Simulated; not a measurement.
# Ge3MoRu: from a guess to a relaxed structure, part 3 of 3

The task: take a trial cell of Ge3MoRu to zero force and stress.

DFT PBE, scalar-relativistic, plane waves, PAW. Earlier steps stand in the parts before.

## (4) Spin check on a coarse mesh

Contents of input.yaml:

```yaml
crystal:
  lattice:
    - [4.0329753753, 0.0, 0.0]
    - [-2.0164876877, 3.4926591279, 0.0]
    - [0.0, 0.0, 7.9951708591]
  atoms:
    - { symbol: Ge, position: [0.3333333333, 0.6666666667, 0.67895334] }
    - { symbol: Ge, position: [0.3333333333, 0.6666666667, 0.32104666] }
    - { symbol: Ge, position: [0.6666666667, 0.3333333333, 0.5] }
    - { symbol: Mo, position: [0.3333333333, 0.6666666667, 0.0], spin: 1.0 }
    - { symbol: Ru, position: [0.0, 0.0, 0.0], spin: 1.0 }
basis:
  ecutwfc: 420
kpoints:
  mp_grid: { grid: [6, 6, 2] }
hamiltonian:
  xc: pbe
scf:
  occupations: { method: gaussian, width: 0.1 }
  lower_state_search: "off"
output:
  forces: true
  stress: true
  eigenvalues: true
  populations: true
magnetization:
  spin_polarized: true
```

On the command line:

```bash
$ dft run input.yaml --threads 1 --pin off --max-ram 2560MiB --backend cpu --events-out ev --progress --plain --runs-dir out
```

Log (excerpt; [...] marks lines left out):

```text
[...]
SCF converged after 21 iterations
Magnetization: -0.0000 μB (36.0000 up, 36.0000 down)
Absolute magnetization: 0.0000 μB (∫|ρ↑−ρ↓|, with the PAW one-centre terms)
Spin contamination: 0.0000 ħ² per cell (⟨S²⟩ above its minimum at these occupations)
[...]
       -0.000000       0.139893      -0.000000
       -0.000000      -0.000000       1.154967
  P = ⅓ Tr σ = 0.4783 GPa (4.783 kbar)
--- Band table (eV; the first three rows and the last of 28) ---
[...]
--- Löwdin populations: 5 sites ---
  site symbol       q [e]    m [muB]
     0     Ge     13.9948     0.0000
     1     Ge     13.9948     0.0000
     2     Ge     14.0440    -0.0000
     3     Mo     13.8677    -0.0000
     4     Ru     15.9330     0.0000
  spilling = 0.002302 (of n_electrons = 72.000000)
```

Wall time 25 s (1 thread of Arm Neoverse V2, shared host); peak memory 0.41 GiB.

Site by site:

| atom | Löwdin electrons |
| --- | --- |
| Ge1 | 13.99 |
| Ge2 | 13.99 |
| Ge3 | 14.04 |
| Mo4 | 13.87 |
| Ru5 | 15.93 |

The Löwdin counts miss 0.17 of the 72 electrons, which the atomic orbitals do not span, so they are no charges.

The same cell is solved with trial moments on Mo and Ru. The largest site moment that stays is 0.00 μB and the cell's total 0.00 μB. The workflow keeps spin only above 0.25 μB on a site, so the next run goes without spin.

## (5) Relaxation on the finer mesh

The end of the coarse run is made exact in the group found at a tolerance of 0.06 Å and reduced to its primitive cell.

Contents of input.yaml:

```yaml
crystal:
  lattice:
    - [4.0329753753, 0.0, 0.0]
    - [-2.0164876877, 3.4926591279, 0.0]
    - [0.0, 0.0, 7.9951708591]
  atoms:
    - { symbol: Ge, position: [0.3333333333, 0.6666666667, 0.67895334] }
    - { symbol: Ge, position: [0.3333333333, 0.6666666667, 0.32104666] }
    - { symbol: Ge, position: [0.6666666667, 0.3333333333, 0.5] }
    - { symbol: Mo, position: [0.3333333333, 0.6666666667, 0.0] }
    - { symbol: Ru, position: [0.0, 0.0, 0.0] }
basis:
  ecutwfc: 420
kpoints:
  mp_grid: { grid: [12, 12, 6] }
hamiltonian:
  xc: pbe
scf:
  occupations: { method: gaussian, width: 0.1 }
output:
  forces: true
  stress: true
  eigenvalues: true
  write_density: true
  write_potential: true
  elf: true
  volumetric_format: npy
relax:
  adjacent_minimum: "off"
  f_tol: 0.01
  max_steps: 80
  cell: { stress_tol: 0.05 }
```

On the command line:

```bash
$ dft run input.yaml --threads 1 --pin off --max-ram 2560MiB --backend cpu --events-out ev --progress --plain --runs-dir out
```

Log:

```text
Warning: RAYON_NUM_THREADS=1 ignored (pool sized by the plan → 1); use --threads N
Engine: dft, aarch64-unknown-linux-gnu
Pseudopotentials: kind: paw
Pseudopotential: Ge, paw, valence charge 14, recommended cutoff 420 eV (normal), Ge.paw
Pseudopotential: Mo, paw, valence charge 14, recommended cutoff 420 eV (normal), Mo.paw
Pseudopotential: Ru, paw, valence charge 16, recommended cutoff 420 eV (normal), Ru.paw
Functional definition: PBE
  parameter kappa = 0.804
  parameter beta = 0.06672455060314922
  exchange = pbe_x(kappa = kappa, mu = beta*pi^2/3)
  correlation = pbe_c(beta = beta)
Crystal: 5 atoms, lattice volume = 112.618 Å³
Basis set: ecut = 420 eV, 2199 PW (Γ), exchange–correlation on 54×54×108 points (8 copies of the dense FFT grid, shifted against one another)
Bands: 44, of which v1, the nominal top of the filled ones, is band 36 counted from 1 (35 counted from 0)
Symmetry: 12 space group operations
Space group: P-6m2 (ITA 187), of the structure as read, at distance tolerance 4.8e-5 Å
k-points: 76 of 864 (time reversal used)
Non-local potential: Ge, projectors of the file, l = 0: 2, l = 1: 2, l = 2: 3, l = 3: 1
Non-local potential: Mo, projectors of the file, l = 0: 3, l = 1: 2, l = 2: 2, l = 3: 1
Non-local potential: Ru, projectors of the file, l = 0: 3, l = 1: 2, l = 2: 2, l = 3: 1
PAW form: soft (Blöchl's): semilocal exchange-correlation on the pseudo side does not see the compensation charge
PAW one-centre angular grid: Ge, 590 points (default); XC on 64 Gauss nodes
PAW one-centre angular grid: Mo, 590 points (default); XC on 64 Gauss nodes
PAW one-centre angular grid: Ru, 590 points (default); XC on 64 Gauss nodes
Initial density: superposition of atomic densities (neutral atoms: chi_scale 0, normalization atom), corrected by the library's trained network
Initial wavefunctions: pseudopotential atomic-orbital guess
Functional: x = pbe(κ = 0.804, μ = 0.2195149727645171), c = pbe(β = 0.06672455060314922)
SCF iter   1: F=—  HF=-23715.718759 eV  |F-HF|=—  |Δ(HF+E_count)|=         —  Δρ=1.93e-2  dr2=2.02e0  ethr=1.77e-3  ⟨swp⟩=6.0  Hψ=11610  notcnv=0
preconditioner: auto → LDOS  [metal: Δε(μ)=0.013 eV  Ē_g=17.280 eV  σ=0.100 eV  W_gap=0.08  n_scr=36 (ndim 8)  ℏωp=26.2 eV  f_vac=0.020  D(μ)=3.62/eV (n_scr^D=36)  β→1.0]
SCF iter   2: F=—  HF=-23715.558353 eV  |F-HF|=—  |Δ(HF+E_count)|=   1.60e-1  Δρ=1.27e-2  dr2=3.25e-1  ethr=1.77e-3  ⟨swp⟩=2.0  Hψ=4506  notcnv=0  defer=135
SCF iter   3: F=—  HF=-23715.520779 eV  |F-HF|=—  |Δ(HF+E_count)|=   3.76e-2  Δρ=1.92e-3  dr2=5.16e-3  ethr=4.52e-4  ⟨swp⟩=2.0  Hψ=4435  notcnv=0  defer=130
SCF iter   4: F=—  HF=-23715.520084 eV  |F-HF|=—  |Δ(HF+E_count)|=   6.95e-4  Δρ=3.75e-4  dr2=2.66e-4  ethr=7.16e-6  ⟨swp⟩=1.9  Hψ=4741  notcnv=0  defer=126
SCF iter   5: F=—  HF=-23715.520162 eV  |F-HF|=—  |Δ(HF+E_count)|=   7.82e-5  Δρ=1.32e-4  dr2=4.55e-5  ethr=3.69e-7  ⟨swp⟩=2.0  Hψ=5765  notcnv=0  defer=126
SCF iter   6: F=—  HF=-23715.520072 eV  |F-HF|=—  |Δ(HF+E_count)|=   8.99e-5  Δρ=3.47e-5  dr2=1.02e-6  ethr=6.32e-8  ⟨swp⟩=2.0  Hψ=5330  notcnv=0  defer=126
SCF iter   7: F=—  HF=-23715.520073 eV  |F-HF|=—  |Δ(HF+E_count)|=   4.34e-7  Δρ=1.26e-5  dr2=1.34e-7  ethr=1.39e-10  ⟨swp⟩=13.1  Hψ=23073  notcnv=0
SCF iter   8: F=-23715.520073 eV  HF=-23715.520073 eV  |F-HF|=5.95e-9  |Δ(HF+E_count)|=   7.68e-8  Δρ=6.36e-6  dr2=4.65e-8  ethr=1.39e-10  ⟨swp⟩=7.6  Hψ=18784  notcnv=0
SCF 1 converged in 8 iterations: F = -23715.520073 eV  dr2 = 4.65e-8
relax step   1: F+E_penalty+E_count = -23715.52007270 eV  Δ(F+E_penalty+E_count) = +0.000e0 eV  max|allowed force component| = 4.722e-2 eV/Å  Δτ_max = 0.0000 Å  P = -0.213 GPa  Ω = 112.618 Å³  (8 SCF iters, dr2 threshold 1.00e-7 eV, accepted)
Crystal: 5 atoms, lattice volume = 112.474 Å³
Basis set: ecut = 420 eV, 2175 PW (Γ), exchange–correlation on 54×54×108 points (8 copies of the dense FFT grid, shifted against one another)
Initial density: handed on by an earlier stage of this run
Initial wavefunctions: those handed on with the density
iter 1 solved again at ethr=5.61e-6 eV; its pass at ethr=3.10e-3 eV (dr2=4.04e-3 eV) is discarded
SCF iter   1: F=—  HF=-23715.522422 eV  |F-HF|=—  |Δ(HF+E_count)|=         —  Δρ=9.52e-4  dr2=3.44e-3  ethr=5.61e-6  ⟨swp⟩=2.0  Hψ=14220  notcnv=0
preconditioner: auto → LDOS  [metal: Δε(μ)=0.011 eV  Ē_g=17.106 eV  σ=0.100 eV  W_gap=0.06  n_scr=36 (ndim 8)  ℏωp=26.2 eV  f_vac=0.014  D(μ)=4.24/eV (n_scr^D=36)  β→1.0]
SCF iter   2: F=—  HF=-23715.522129 eV  |F-HF|=—  |Δ(HF+E_count)|=   2.94e-4  Δρ=3.97e-4  dr2=7.95e-4  ethr=4.78e-6  ⟨swp⟩=2.0  Hψ=4268  notcnv=0
SCF iter   3: F=—  HF=-23715.522017 eV  |F-HF|=—  |Δ(HF+E_count)|=   1.12e-4  Δρ=1.18e-4  dr2=3.85e-5  ethr=1.10e-6  ⟨swp⟩=2.0  Hψ=5218  notcnv=0
SCF iter   4: F=—  HF=-23715.521937 eV  |F-HF|=—  |Δ(HF+E_count)|=   8.02e-5  Δρ=2.40e-5  dr2=9.44e-7  ethr=5.34e-8  ⟨swp⟩=2.0  Hψ=5941  notcnv=0
SCF iter   5: F=-23715.521937 eV  HF=-23715.521937 eV  |F-HF|=1.19e-7  |Δ(HF+E_count)|=   1.02e-7  Δρ=9.69e-6  dr2=1.01e-7  ethr=6.94e-10  ⟨swp⟩=9.1  Hψ=22591  notcnv=0
SCF 2 converged in 5 iterations: F = -23715.521937 eV  dr2 = 1.01e-7
relax step   2: F+E_penalty+E_count = -23715.52193686 eV  Δ(F+E_penalty+E_count) = -1.864e-3 eV  max|allowed force component| = 8.889e-2 eV/Å  Δτ_max = 0.0125 Å  P = -0.025 GPa  Ω = 112.474 Å³  energy of the carried Pulay correction = +2.899e-5 eV  (5 SCF iters, dr2 threshold 5.00e-7 eV, accepted)
Crystal: 5 atoms, lattice volume = 112.546 Å³
iter 1 solved again at ethr=6.25e-7 eV; its pass at ethr=3.10e-3 eV (dr2=4.50e-4 eV) is discarded
SCF iter   1: F=—  HF=-23715.522684 eV  |F-HF|=—  |Δ(HF+E_count)|=         —  Δρ=5.37e-4  dr2=4.48e-4  ethr=6.25e-7  ⟨swp⟩=2.0  Hψ=13624  notcnv=0
preconditioner: auto → LDOS  [metal: Δε(μ)=0.015 eV  Ē_g=17.103 eV  σ=0.100 eV  W_gap=0.08  n_scr=36 (ndim 8)  ℏωp=26.2 eV  f_vac=0.014  D(μ)=4.24/eV (n_scr^D=36)  β→1.0]
SCF iter   2: F=—  HF=-23715.522569 eV  |F-HF|=—  |Δ(HF+E_count)|=   1.15e-4  Δρ=1.97e-4  dr2=3.18e-5  ethr=6.22e-7  ⟨swp⟩=2.0  Hψ=3909  notcnv=0
SCF iter   3: F=—  HF=-23715.522563 eV  |F-HF|=—  |Δ(HF+E_count)|=   5.29e-6  Δρ=6.10e-5  dr2=5.61e-6  ethr=4.42e-8  ⟨swp⟩=2.0  Hψ=6018  notcnv=0
SCF iter   4: F=—  HF=-23715.522562 eV  |F-HF|=—  |Δ(HF+E_count)|=   1.04e-6  Δρ=1.75e-5  dr2=5.08e-7  ethr=7.79e-9  ⟨swp⟩=2.4  Hψ=5810  notcnv=0
SCF iter   5: F=-23715.522562 eV  HF=-23715.522562 eV  |F-HF|=1.63e-8  |Δ(HF+E_count)|=   9.84e-8  Δρ=4.39e-6  dr2=2.05e-8  ethr=6.86e-10  ⟨swp⟩=8.0  Hψ=20059  notcnv=0
the search or the solves at the SCF's close seem to have found levels that the self-consistency loop had missed (the run counts 1). By its estimate they hold under 1e-12 electrons; where the run keeps them, the occupations were computed again with them
SCF 3 converged in 5 iterations: F = -23715.522562 eV  dr2 = 2.05e-8
relax step   3: F+E_penalty+E_count = -23715.52256211 eV  Δ(F+E_penalty+E_count) = -6.253e-4 eV  max|allowed force component| = 6.938e-3 eV/Å  Δτ_max = 0.0075 Å  P = -0.110 GPa  Ω = 112.546 Å³  energy of the carried Pulay correction = +1.456e-5 eV  (5 SCF iters, dr2 threshold 4.94e-7 eV, accepted)
Crystal: 5 atoms, lattice volume = 112.418 Å³
iter 1 solved again at ethr=3.59e-8 eV; its pass at ethr=3.10e-3 eV (dr2=2.59e-5 eV) is discarded
SCF iter   1: F=—  HF=-23715.522728 eV  |F-HF|=—  |Δ(HF+E_count)|=         —  Δρ=1.16e-4  dr2=2.75e-5  ethr=3.59e-8  ⟨swp⟩=2.0  Hψ=13695  notcnv=0
preconditioner: auto → LDOS  [metal: Δε(μ)=0.014 eV  Ē_g=17.106 eV  σ=0.100 eV  W_gap=0.08  n_scr=36 (ndim 8)  ℏωp=26.2 eV  f_vac=0.014  D(μ)=4.24/eV (n_scr^D=36)  β→1.0]
SCF iter   2: F=—  HF=-23715.522648 eV  |F-HF|=—  |Δ(HF+E_count)|=   7.99e-5  Δρ=5.12e-5  dr2=3.08e-6  ethr=3.59e-8  ⟨swp⟩=2.0  Hψ=4169  notcnv=0
SCF iter   3: F=—  HF=-23715.522647 eV  |F-HF|=—  |Δ(HF+E_count)|=   4.83e-7  Δρ=1.38e-5  dr2=4.04e-7  ethr=4.28e-9  ⟨swp⟩=2.0  Hψ=6024  notcnv=0
SCF iter   4: F=-23715.522647 eV  HF=-23715.522647 eV  |F-HF|=2.10e-8  |Δ(HF+E_count)|=   6.85e-8  Δρ=3.82e-6  dr2=2.61e-8  ethr=8.44e-11  ⟨swp⟩=8.8  Hψ=19806  notcnv=0
SCF 4 converged in 4 iterations: F = -23715.522647 eV  dr2 = 2.61e-8
relax step   4: F+E_penalty+E_count = -23715.52264708 eV  Δ(F+E_penalty+E_count) = -8.497e-5 eV  max|allowed force component| = 4.087e-4 eV/Å  Δτ_max = 0.0003 Å  P = -0.013 GPa  Ω = 112.418 Å³  energy of the carried Pulay correction = +4.028e-5 eV  (4 SCF iters, dr2 threshold 6.08e-8 eV, accepted)
Initial wavefunctions: pseudopotential atomic-orbital guess (no wavefunctions were taken with the density)
iter 1 solved again at ethr=3.26e-7 eV; its pass at ethr=3.10e-3 eV (dr2=2.34e-4 eV) is discarded
SCF iter   1: F=—  HF=-23715.522282 eV  |F-HF|=—  |Δ(HF+E_count)|=         —  Δρ=1.66e-4  dr2=6.93e-7  ethr=3.26e-7  ⟨swp⟩=3.0  Hψ=19063  notcnv=0
preconditioner: auto → LDOS  [metal: Δε(μ)=0.014 eV  Ē_g=17.106 eV  σ=0.100 eV  W_gap=0.08  n_scr=36 (ndim 8)  ℏωp=26.2 eV  f_vac=0.015  D(μ)=4.24/eV (n_scr^D=36)  β→1.0]
SCF iter   2: F=—  HF=-23715.522587 eV  |F-HF|=—  |Δ(HF+E_count)|=   3.06e-4  Δρ=4.54e-6  dr2=1.76e-8  ethr=9.62e-10  ⟨swp⟩=2.5  Hψ=6168  notcnv=0
SCF iter   3: F=—  HF=-23715.522587 eV  |F-HF|=—  |Δ(HF+E_count)|=  8.80e-10  Δρ=2.78e-6  dr2=6.75e-9  ethr=2.44e-11  ⟨swp⟩=2.0  Hψ=6075  notcnv=0
SCF iter   4: F=—  HF=-23715.522587 eV  |F-HF|=—  |Δ(HF+E_count)|=   2.61e-9  Δρ=9.57e-7  dr2=6.81e-10  ethr=9.38e-12  ⟨swp⟩=2.6  Hψ=6040  notcnv=0
SCF iter   5: F=-23715.522587 eV  HF=-23715.522587 eV  |F-HF|=4.73e-11  |Δ(HF+E_count)|=  1.67e-10  Δρ=1.71e-7  dr2=2.56e-11  ethr=1.00e-12  ⟨swp⟩=4.1  Hψ=17940  notcnv=0
SCF 5 converged in 5 iterations: F = -23715.522587 eV  dr2 = 2.56e-11
relax step   5: F+E_penalty+E_count = -23715.52258724 eV  Δ(F+E_penalty+E_count) = +5.984e-5 eV  max|allowed force component| = 4.591e-4 eV/Å  Δτ_max = 0.0000 Å  P = -0.012 GPa  Ω = 112.418 Å³  stress off target by 1.33e-2 GPa  SCF on the basis re-selected at this cell (its energy is not comparable with the rows above)  (5 SCF iters)
basis re-selected at this cell: Δ(F+E_penalty+E_count) = +5.984e-5 eV, ΔP = +0.001 GPa vs the last step (what re-selecting the basis moved, of the pressure what is left beyond the Pulay correction that the steps carried, after the strain that the cell walked since its last selection, with what the two solves' SCF thresholds leave and, on support functions, any second-order correction that the steps lacked; it is no measure of the basis error at this ecutwfc). This SCF's stress stands 1.33e-2 GPa from its target on what of the cell is left free (relax.cell.stress_tol is 5.00e-2 GPa) and its largest allowed force component is 4.59e-4 eV/Å (relax.f_tol is 1.00e-2 eV/Å): within both
SCF converged after 5 iterations
Free energy (F): -23715.522587 eV
Harris-Foulkes:  -23715.522587 eV  (|F-HF|=4.73e-11)
Internal energy: -23715.501408 eV  (E = F + TS)
E sigma→0 (E₀):  -23715.511997 eV
Entropy (-TS):   -0.021180 eV (-4.236 meV/atom)
Fermi energy:    10.193521 eV
--- Per-component energies (eV) ---
  E_band       = -831.687287
  E_kinetic    = 1288.469707
  E_local      = -10631.112944  (includes V_loc(G=0)·N_el)
  E_nonlocal   = 1741.156532
  E_hartree    = 4360.872758
  E_xc         = -596.545612
  E_vxc        = -656.046040  (∫ρ·V_xc dr)
  E_paw        = -12717.471980  (= ΣΔE_a)
  E_vpaw       = -1295.900579  (= ΣTr[D̂ρ^β])
  E_aug_tail   = 0.000790  (compensation charges beyond the density's cutoff)
  E_ewald      = -7160.870659
  E_smearing   = -0.021180  (= −TS)
  E_closure    = 0.000000  (closes the sum)
  Σ components = -23715.522587   (vs F -23715.522587, Δ=0.00e0)
--- Forces (eV/Å), atoms counted from 1 ---
  atom   1  Ge     0.00000000     0.00000000    -0.00045912
  atom   2  Ge     0.00000000     0.00000000     0.00045912
  atom   3  Ge    -0.00000000     0.00000000     0.00000000
  atom   4  Mo     0.00000000    -0.00000000     0.00000000
  atom   5  Ru    -0.00000000     0.00000000     0.00000000
  max |Σ_I F_I| component: 2.35e-16 eV/Å
--- Stress (GPa, compression-positive) ---
       -0.013304       0.000000      -0.000000
        0.000000      -0.013304      -0.000000
       -0.000000      -0.000000      -0.010651
  P = ⅓ Tr σ = -0.0124 GPa (-0.124 kbar)
--- Band table (eV; the first three rows and the last of 76) ---
  k-point 0: bands = ["-62.3586", "-50.6760", "-32.6619", "-32.6619", "-32.1452", "-24.8304", "-24.8304", "-24.7719", "-14.4138", "-14.4138", "-14.4025", "-14.3991", "-14.3991", "-14.3852", "-14.3852", "-14.3484", "-14.3484", "-14.3219", "-14.1701", "-14.1701", "-14.1620", "-14.1476", "-14.1476", "-1.4223", "1.9707", "4.2752", "5.9784", "7.4774", "7.4774", "8.2585", "8.2585", "9.2187", "9.4150", "9.4150", "9.9253", "9.9253", "10.3712", "10.6460", "10.9803", "10.9803", "13.4601", "13.4601", "13.6050", "13.6050"]
  k-point 1: bands = ["-62.3586", "-50.6760", "-32.6619", "-32.6619", "-32.1452", "-24.8304", "-24.8304", "-24.7719", "-14.4138", "-14.4138", "-14.4002", "-14.3992", "-14.3992", "-14.3852", "-14.3852", "-14.3482", "-14.3482", "-14.3243", "-14.1702", "-14.1702", "-14.1619", "-14.1475", "-14.1475", "-1.4065", "1.8258", "4.5641", "5.9735", "7.4709", "7.4709", "8.2619", "8.2619", "9.0096", "9.4155", "9.4155", "9.9071", "9.9071", "10.1597", "10.5964", "11.0694", "11.0694", "13.2515", "13.2515", "13.6883", "13.6883"]
  k-point 2: bands = ["-62.3586", "-50.6760", "-32.6619", "-32.6619", "-32.1452", "-24.8304", "-24.8304", "-24.7719", "-14.4138", "-14.4138", "-14.3995", "-14.3995", "-14.3951", "-14.3853", "-14.3853", "-14.3479", "-14.3479", "-14.3296", "-14.1702", "-14.1702", "-14.1618", "-14.1475", "-14.1475", "-1.3735", "1.5865", "5.1893", "5.9462", "7.4581", "7.4581", "8.2685", "8.2685", "8.3889", "9.4163", "9.4163", "9.8752", "9.8752", "10.0155", "10.4683", "11.2722", "11.2722", "12.9219", "12.9219", "13.7464", "13.7464"]
  k-point 75: bands = ["-62.3542", "-50.6977", "-32.7039", "-32.5563", "-32.1392", "-24.9347", "-24.7836", "-24.7439", "-14.4080", "-14.3948", "-14.3889", "-14.3843", "-14.3835", "-14.3730", "-14.3698", "-14.3578", "-14.3428", "-14.3350", "-14.1977", "-14.1797", "-14.1720", "-14.1607", "-14.1570", "1.2626", "2.0231", "2.9217", "5.1054", "6.2104", "6.4369", "7.3683", "7.4679", "7.6905", "7.8209", "8.3084", "9.1694", "9.7407", "9.7671", "11.2346", "12.2195", "12.3762", "12.6661", "13.7091", "13.7870", "14.8369"]
--- Relaxed structure (4 steps of the walk, 4 accepted, 1 SCFs on fresh bases) ---
  F+E_penalty+E_count = -23715.52258724 eV   max|allowed force component| = 4.591e-4 eV/Å   (the final SCF, on the basis selected at the relaxed cell)
  cell:  # Å, volume = 112.4180 Å³
    - [4.019771051382529, 2.8772956265945748e-11, 5.36135988746838e-34]
    - [-2.0098855257161823, 3.4812238478801647, 2.8910086898389135e-34]
    - [1.0628626348493908e-33, 1.2754351618192692e-33, 8.033459625222385]
  atoms:
    - { symbol: Ge, position: [0.33333333333333337, 0.6666666666666667, 0.6796167693292988] }
    - { symbol: Ge, position: [0.33333333333333337, 0.6666666666666667, 0.32038323067070107] }
    - { symbol: Ge, position: [0.6666666666666667, 0.33333333333333337, 0.5] }
    - { symbol: Mo, position: [0.33333333333333337, 0.6666666666666667, 2.1697140768447335e-20] }
    - { symbol: Ru, position: [-1.4802973661453342e-17, -3.700743415524895e-17, 2.1697140768447335e-20] }
```

Run time: 2.6 min. Hardware: 1 thread of Arm Neoverse V2, shared host; peak memory 0.56 GiB.

Step by step:

| step | E - E(step 1) (eV/cell) | largest force component (eV/Å) | pressure (GPa) | volume (Å³) |
| --- | --- | --- | --- | --- |
| 1 | 0.0000 | 0.0472 | -0.21 | 112.62 |
| 2 | -0.0019 | 0.0889 | -0.02 | 112.47 |
| 3 | -0.0025 | 0.0069 | -0.11 | 112.55 |
| 4 | -0.0026 | 0.0004 | -0.01 | 112.42 |
| 5 | -0.0025 | 0.0005 | -0.01 | 112.42 |

Step 1 is the start. Step 5 repeats the geometry before it on a plane-wave basis chosen anew for that cell, so its energy need not be comparable with the rows above.

|  | before | after | change |
| --- | --- | --- | --- |
| a (Å) | 4.033 | 4.020 | -0.3 % |
| b (Å) | 4.033 | 4.020 | -0.3 % |
| c (Å) | 7.995 | 8.033 | +0.5 % |
| volume (Å³/atom) | 22.52 | 22.48 | -0.2 % |
| shortest distance (Å) | 2.328 | 2.321 | -0.3 % |
| space group (0.01 Å) | P-6m2 | P-6m2 | same |

The run keeps the 12 symmetry operations of the start, so it could not have lowered the symmetry.

Density in a lattice plane of the grid's cell (edges 4.02 and 8.03 Å, at 0.667 of the third edge), which holds Ge and Mo.

Values in e/Å³, 12 rows by 6 columns:
```
 0.22  0.88  3.19  0.88  0.22  0.19
 0.11  0.26  0.44  0.26  0.11  0.07
 0.11  0.59  3.66  0.59  0.11  0.05
 0.16  1.55 45.56  1.56  0.16  0.08
 0.18  0.38  0.81  0.38  0.18  0.15
 0.18  0.19  0.22  0.19  0.19  0.21
 0.18  0.38  0.81  0.38  0.18  0.15
 0.16  1.55 45.56  1.56  0.16  0.08
 0.11  0.59  3.66  0.59  0.11  0.05
 0.11  0.26  0.44  0.26  0.11  0.07
 0.22  0.88  3.19  0.88  0.22  0.19
 0.36  3.13  6.36  3.14  0.37  0.34
```
Columns run along the first of these edges and rows up along the second, over one cell in 6 and 12 even steps from the bottom left corner. Atoms in the plane (fractional): Ge at (0.33, 0.68), Ge at (0.33, 0.32), Mo at (0.33, 0.00).

ELF in the same plane.

Ten even steps from '0' (0.02) to '9' (0.73):
```
337999733222
423676324323
344444443222
357777753211
455434554101
554000455212
554000456323
665434566555
655444556555
543333345555
655444556555
665434566555
554000456323
554000455212
455434554101
357777753211
344444443222
423676324323
337999733222
349838943323
```
Columns run along the first of these edges and rows up along the second, over one cell in 12 and 20 even steps from the bottom left corner. Atoms in the plane (fractional): Ge at (0.33, 0.68), Ge at (0.33, 0.32), Mo at (0.33, 0.00).

Both are smooth fields of the valence electrons: close to the nuclei they are not physical.

The highest ELF values outside the cores: 0.63 on the Ge–Ge line, 1.3 Å from Ge; 0.55 beside Ge, off the lines to its neighbours, 1.1 Å from Ge.

## (6) What came out

What follows sums up all 3 parts. Changes of volume or cell count from the first structure of part 1.

| quantity | value |
| --- | --- |
| symmetry at the end (tolerance 0.05 Å) | space group P-6m2 (No. 187) |
| conventional cell | a = 4.020 Å, b = 4.020 Å, c = 8.033 Å, α = 90.00°, β = 90.00°, γ = 120.00° |
| volume | 22.48 Å³/atom |
| energy over the elements | +0.83 eV/atom |
| gap on the mesh | none (metal) |

In words: The space group P-6m2 (No. 187) is kept, and the volume per atom grows by 27.7 % from the first guess. With a positive formation energy it can't be a ground state. No finished test with a distortion of lower symmetry is shown, so the end may be a saddle point. Other magnetic orders were not searched.
